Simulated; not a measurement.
This script for vertical and adiabatic energies of changing the electron count of Br2Mg, SMILES [Br][Mg][Br] with the program through its Python package holds a mistake.

Script `run_adiabatic.py`:
```python
"""Vertical and adiabatic ionisation of Br2Mg."""

import itertools

import dft as az
from ase.data import atomic_numbers, covalent_radii
import numpy as np

molecule = (
    az.Crystal.molecule()
    .atom("Br", (-2.0505, 0.9508, -1.0273))
    .atom("Mg", (-0.0114, -0.009, -0.0043))
    .atom("Br", (2.0509, -1.0065, 1.0183))
)

calc = (
    molecule.calculation()
    .basis(gaussian="def2-SVPX")  # atom-centred Gaussian functions
    .functional("B3LYP")
)
symbols = [site.symbol for site in molecule.cartesian_sites]
start = np.array([site.position_ang for site in molecule.cartesian_sites], dtype=float)
r = calc.relax(force_tolerance=0.01, max_steps=30).run(threads=1, pin="off").report
end = np.array(r["positions_ang"])

minimum = az.Crystal.molecule()
for symbol, place in zip(symbols, end):
    minimum = minimum.atom(symbol, place.tolist())
ion = (
    minimum.calculation()
    .basis(gaussian="def2-SVPX")  # the orbital basis, by name
    .functional("B3LYP")
    .charge(1)  # electrons removed from the neutral system
    .spin("collinear", total=1)  # spin-polarised run
)
vertical = ion.run(threads=1, pin="off").report
settled = ion.relax(force_tolerance=0.01, max_steps=80).run(threads=1, pin="off").report
print(f"vertical ionisation energy   {vertical['free_energy_ev'] - r['free_energy_ev']:.3f} eV")
print(f"adiabatic, no zero point     {settled['free_energy_ev'] - r['free_energy_ev']:.3f} eV")
print(f"relaxation energy of the ion {vertical['free_energy_ev'] - settled['free_energy_ev']:.3f} eV")
ionised = np.array(settled["positions_ang"])
# pairs closer than 1.2 times the sum of covalent radii, before or after
radius = [covalent_radii[atomic_numbers[s]] for s in symbols]
span = lambda where, i, j: np.linalg.norm(where[i] - where[j])
bonded = [(i, j) for i, j in itertools.combinations(range(len(symbols)), 2) if min(span(end, i, j), span(ionised, i, j)) < 1.2 * (radius[i] + radius[j])]
print("pair        before    after (A)")
for i, j in bonded:
    print(f"{symbols[i]}{i}-{symbols[j]}{j}".ljust(10), f"{span(end, i, j):8.4f} {span(ionised, i, j):8.4f}")
```

```console
$ python run_adiabatic.py
Traceback (most recent call last):
  File "run_adiabatic.py", line 23, in <module>
    r = calc.relax(force_tolerance=0.01, max_steps=30).run(threads=1, pin="off").report
        ~~~~~~~~~~~~~~~~~~~~~~~~~~~~~~~~~~~~~~~~~~~~~~~~~~^^^^^^^^^^^^^^^^^^^^^^
  ...
dft.GaussianBasisError: pseudopotentials/gaussian/def2-svpx.bse can't be read: No such file or directory (os error 2)
$ echo $?
1
```
(Library frames cut from the traceback.)

Why does it end like this?

The fault: the library has no basis set of that name. Mended:

`run_adiabatic.py`
```python
"""Vertical and adiabatic ionisation of Br2Mg."""

import itertools

import dft as az
from ase.data import atomic_numbers, covalent_radii
import numpy as np

molecule = (
    az.Crystal.molecule()
    .atom("Br", (-2.0505, 0.9508, -1.0273))
    .atom("Mg", (-0.0114, -0.009, -0.0043))
    .atom("Br", (2.0509, -1.0065, 1.0183))
)

calc = (
    molecule.calculation()
    .basis(gaussian="def2-SVP")  # atom-centred Gaussian functions
    .functional("B3LYP")
)
symbols = [site.symbol for site in molecule.cartesian_sites]
start = np.array([site.position_ang for site in molecule.cartesian_sites], dtype=float)
r = calc.relax(force_tolerance=0.01, max_steps=100).run(threads=1, pin="off").report
end = np.array(r["positions_ang"])

minimum = az.Crystal.molecule()
for symbol, place in zip(symbols, end):
    minimum = minimum.atom(symbol, place.tolist())
ion = (
    minimum.calculation()
    .basis(gaussian="def2-SVP")  # the orbital basis, by name
    .functional("B3LYP")
    .charge(1)  # electrons removed from the neutral system
    .spin("collinear", total=1)  # spin-polarised run
)
vertical = ion.run(threads=1, pin="off").report
settled = ion.relax(force_tolerance=0.01, max_steps=80).run(threads=1, pin="off").report
print(f"vertical ionisation energy   {vertical['free_energy_ev'] - r['free_energy_ev']:.3f} eV")
print(f"adiabatic, no zero point     {settled['free_energy_ev'] - r['free_energy_ev']:.3f} eV")
print(f"relaxation energy of the ion {vertical['free_energy_ev'] - settled['free_energy_ev']:.3f} eV")
ionised = np.array(settled["positions_ang"])
# pairs closer than 1.2 times the sum of covalent radii, before or after
radius = [covalent_radii[atomic_numbers[s]] for s in symbols]
span = lambda where, i, j: np.linalg.norm(where[i] - where[j])
bonded = [(i, j) for i, j in itertools.combinations(range(len(symbols)), 2) if min(span(end, i, j), span(ionised, i, j)) < 1.2 * (radius[i] + radius[j])]
print("pair        before    after (A)")
for i, j in bonded:
    print(f"{symbols[i]}{i}-{symbols[j]}{j}".ljust(10), f"{span(end, i, j):8.4f} {span(ionised, i, j):8.4f}")
```

The mended script runs so:

`python run_adiabatic.py` gives:
```text
vertical ionisation energy   10.301 eV
adiabatic, no zero point     10.246 eV
relaxation energy of the ion 0.055 eV
pair        before    after (A)
Br0-Mg1      2.3453   2.4218
Mg1-Br2      2.3454   2.4218
```

Notes:
- The energies are electronic: no zero-point or thermal terms, and the basis set is short of its limit. The product may relax into another structure. Each relaxation finds its nearest minimum, which needn't be the lowest.
- b3lyp holds the VWN-RPA fit, as in Gaussian; the form of ORCA and Turbomole is b3lyp5.
- Run time: 3.8 min on 1 thread of Arm Neoverse V1, on a shared host, peak memory 0.51 GiB.
